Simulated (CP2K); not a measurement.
# CH4ClGe (SMILES [CH2][GeH2][Cl]): PM3

What is the vertical ionisation energy of CH4ClGe at PM3? 

The results are computed with CP2K 2026.2.

1 further run of the same task is left out (it didn't finish).

### Step 1. Starting point

CH4ClGe has 7 atoms, charge 0, and is taken as a doublet. SMILES: `[CH2][GeH2][Cl]`. Geometry: a GFN2-xTB relaxation, a rough one for these elements and not checked as a minimum. This is one conformer, not always the lowest.

Bond lengths: C1–Ge2 1.908 Å, Ge2–Cl3 2.118 Å, C1–H4 1.077 Å, C1–H5 1.076 Å, Ge2–H6 1.505 Å, Ge2–H7 1.505 Å. Angles: C1–Ge2–Cl3 108.2°, C1–Ge2–H6 112.2°, C1–Ge2–H7 112.2°, Cl3–Ge2–H6 107.0°, Cl3–Ge2–H7 106.6°, Ge2–C1–H4 122.1°, Ge2–C1–H5 122.3°, H6–Ge2–H7 110.2°, H4–C1–H5 115.3°.

### Step 2. The energy at PM3

molecule.inp reads:

```
&GLOBAL
 PROJECT molecule
 RUN_TYPE ENERGY
 PRINT_LEVEL MEDIUM
&END GLOBAL

&FORCE_EVAL
 METHOD Quickstep
 &DFT
  CHARGE 0
  MULTIPLICITY 2
  UNRESTRICTED_KOHN_SHAM T
  ! Quickstep
  &QS
   METHOD PM3
   EPS_DEFAULT 1.0E-10
   &SE
    &COULOMB
     CUTOFF [angstrom] 50
     RC_RANGE [angstrom] 0
    &END COULOMB
    &EXCHANGE
     CUTOFF [angstrom] 50
     RC_RANGE [angstrom] 0
    &END EXCHANGE
   &END SE
  &END QS
  &POISSON
   PERIODIC NONE
   POISSON_SOLVER ANALYTIC
  &END POISSON
  &SCF
   SCF_GUESS ATOMIC
   EPS_SCF 1.0E-07
   MAX_SCF 150
   ADDED_MOS 4
   &DIAGONALIZATION
    ALGORITHM STANDARD
   &END DIAGONALIZATION
   &MIXING
    METHOD DIRECT_P_MIXING
    ALPHA 0.4
   &END MIXING
  &END SCF
  &PRINT
   &MOMENTS
    PERIODIC F
    REFERENCE COM
    MAX_MOMENT 1
   &END MOMENTS
   &MO ON
    ENERGIES T
    OCCUPATION_NUMBERS T
    NDIGITS 6
    &EACH
     QS_SCF 0
    &END EACH
    ADD_LAST NUMERIC
   &END MO
   &HIRSHFELD OFF
   &END HIRSHFELD
  &END PRINT
 &END DFT
 &SUBSYS
  ! box in angstrom
  &CELL
   ABC [angstrom] 13.8 12.7 13.4
   PERIODIC NONE
  &END CELL
  &COORD
   C     -1.024160    -0.062080    -0.601500
   Ge     0.545130    -0.090870     0.482780
   Cl     1.950310     1.258290    -0.349380
   H     -1.107940    -0.645590    -1.502300
   H     -1.838680     0.615590    -0.415000
   H      0.271950     0.369090     1.888990
   H      1.203390    -1.444420     0.496420
  &END COORD
  &TOPOLOGY
   &CENTER_COORDINATES
   &END CENTER_COORDINATES
  &END TOPOLOGY
 &END SUBSYS
&END FORCE_EVAL
```

Run with:

```sh
$ OMP_NUM_THREADS=1 cp2k.psmp molecule.inp > molecule.out
```

Standard output:

```text
CP2K| version string:                                       CP2K version 2026.2
[...]
 GLOBAL| Method name                                                        CP2K
[...]
 GLOBAL| Run type                                                         ENERGY
[...]
                             - Atoms:                                          7
[...]
                             - Spherical basis functions:                     16
[...]
 Number of electrons:                                                         10
[...]
     1 P_Mix/Diag. 0.40E+00    0.0     0.37419980       -17.9828327600 -1.80E+01
[...]
    34 DIIS/Diag.  0.64E-07    0.0     0.00000006       -21.4499374968 -7.46E-14
  *** SCF run converged in    34 steps ***
  Core-core repulsion energy [eV]:                            704.21747632967970
  Core Hamiltonian energy [eV]:                              -866.59839358502938
  Two-electron integral energy [eV]:                         -842.60313133689942
  Electronic energy [eV]:                                   -1287.89995925347921
  Total energy [eV]:                                         -583.68248292379940
  Atomic reference energy [eV]:                               584.31987861085429
  Heat of formation [kcal/mol]:                                14.69869489374998
[...]
 SE_DIPOLE| Moment [Debye]          1.46510325       1.31595947      -0.74780433
 SE_DIPOLE| Derivative [a.u.]       0.00000000       0.00000000       0.00000000
 ENERGY| Total FORCE_EVAL ( QS ) energy [hartree]            -21.449937496771863
[...]
```

It took 0.24 s on 1 thread of Arm Neoverse V2, shared host.

### Step 3. The singlet cation

run.inp reads:

```
&GLOBAL
  PROJECT_NAME run
  RUN_TYPE ENERGY
  PRINT_LEVEL MEDIUM
&END GLOBAL

&FORCE_EVAL
  METHOD Quickstep
  &DFT
    CHARGE 1
    # Quickstep
    &QS
      METHOD PM3
      EPS_DEFAULT 1.0E-10
      &SE
        &COULOMB
          CUTOFF [angstrom] 50
          RC_RANGE [angstrom] 0
        &END COULOMB
        &EXCHANGE
          CUTOFF [angstrom] 50
          RC_RANGE [angstrom] 0
        &END EXCHANGE
      &END SE
    &END QS
    # cluster boundary conditions
    &POISSON
      PERIODIC NONE
      POISSON_SOLVER ANALYTIC
    &END POISSON
    &SCF
      SCF_GUESS ATOMIC
      EPS_SCF 1.0E-07
      MAX_SCF 80
      ADDED_MOS 4
      &DIAGONALIZATION
        ALGORITHM STANDARD
      &END DIAGONALIZATION
      &MIXING
        METHOD DIRECT_P_MIXING
        ALPHA 0.4
      &END MIXING
    &END SCF
    # extra output
    &PRINT
      &MOMENTS
        PERIODIC F
        REFERENCE COM
        MAX_MOMENT 1
      &END MOMENTS
      &MO ON
        ENERGIES T
        OCCUPATION_NUMBERS T
        NDIGITS 6
        &EACH
          QS_SCF 0
        &END EACH
        ADD_LAST NUMERIC
      &END MO
      &HIRSHFELD OFF
      &END HIRSHFELD
    &END PRINT
  &END DFT
  &SUBSYS
    # vacuum box
    &CELL
      ABC 13.8 12.7 13.4
      PERIODIC NONE
    &END CELL
    &COORD
      C     -1.024160    -0.062080    -0.601500
      Ge     0.545130    -0.090870     0.482780
      Cl     1.950310     1.258290    -0.349380
      H     -1.107940    -0.645590    -1.502300
      H     -1.838680     0.615590    -0.415000
      H      0.271950     0.369090     1.888990
      H      1.203390    -1.444420     0.496420
    &END COORD
    &TOPOLOGY
      &CENTER_COORDINATES
      &END CENTER_COORDINATES
    &END TOPOLOGY
  &END SUBSYS
&END FORCE_EVAL
```

Run with:

```sh
$ OMP_NUM_THREADS=1 cp2k.psmp -i run.inp -o run.out
```

Standard output:

```text
CP2K| version string:                                       CP2K version 2026.2
[...]
 GLOBAL| Method name                                                        CP2K
[...]
 GLOBAL| Run type                                                         ENERGY
[...]
                             - Atoms:                                          7
[...]
                             - Spherical basis functions:                     16
[...]
 Number of electrons:                                                         18
[...]
     1 P_Mix/Diag. 0.40E+00    0.0     0.75112253       -17.5116495044 -1.75E+01
[...]
    26 DIIS/Diag.  0.73E-07    0.0     0.00000009       -21.0921195375 -4.97E-14
  *** SCF run converged in    26 steps ***
  Core-core repulsion energy [eV]:                            704.21747632967970
  Core Hamiltonian energy [eV]:                              -828.37750666799923
  Two-electron integral energy [eV]:                         -899.57146148842492
  Electronic energy [eV]:                                   -1278.16323741221163
  Total energy [eV]:                                         -573.94576108253204
  Atomic reference energy [eV]:                               584.31987861085429
  Heat of formation [kcal/mol]:                               239.23285242999296
[...]
 SE_DIPOLE| Moment [Debye]          6.60180333       1.94540941       1.92252625
 SE_DIPOLE| Derivative [a.u.]       0.00000000       0.00000000       0.00000000
 ENERGY| Total FORCE_EVAL ( QS ) energy [hartree]            -21.092119537472396
[...]
```

Wall time 0.2 s (1 thread of Arm Neoverse V2, shared host).

### Step 4. Outcome

At PM3:

| quantity | value |
| --- | --- |
| doublet CH4ClGe: total energy | -21.44994 Eh |
| doublet CH4ClGe: dipole moment | 2.11 D |
| doublet CH4ClGe: HOMO energy (highest over α and β) | -10.22 eV |
| doublet CH4ClGe: LUMO energy (lowest over α and β) | -1.18 eV |
| doublet CH4ClGe: heat of formation | 14.7 kcal/mol |
| singlet cation: total energy | -21.09212 Eh |
| singlet cation: HOMO energy | -15.14 eV |
| singlet cation: LUMO energy | -9.16 eV |
| singlet cation: HOMO–LUMO gap | 5.98 eV |
| singlet cation: heat of formation | 239.2 kcal/mol |
| vertical ionisation energy (to the singlet cation) | 9.737 eV |

Removing an electron at fixed nuclei costs 9.74 eV (939 kJ/mol). Only the singlet of the ionised species was computed; a triplet could lie lower.
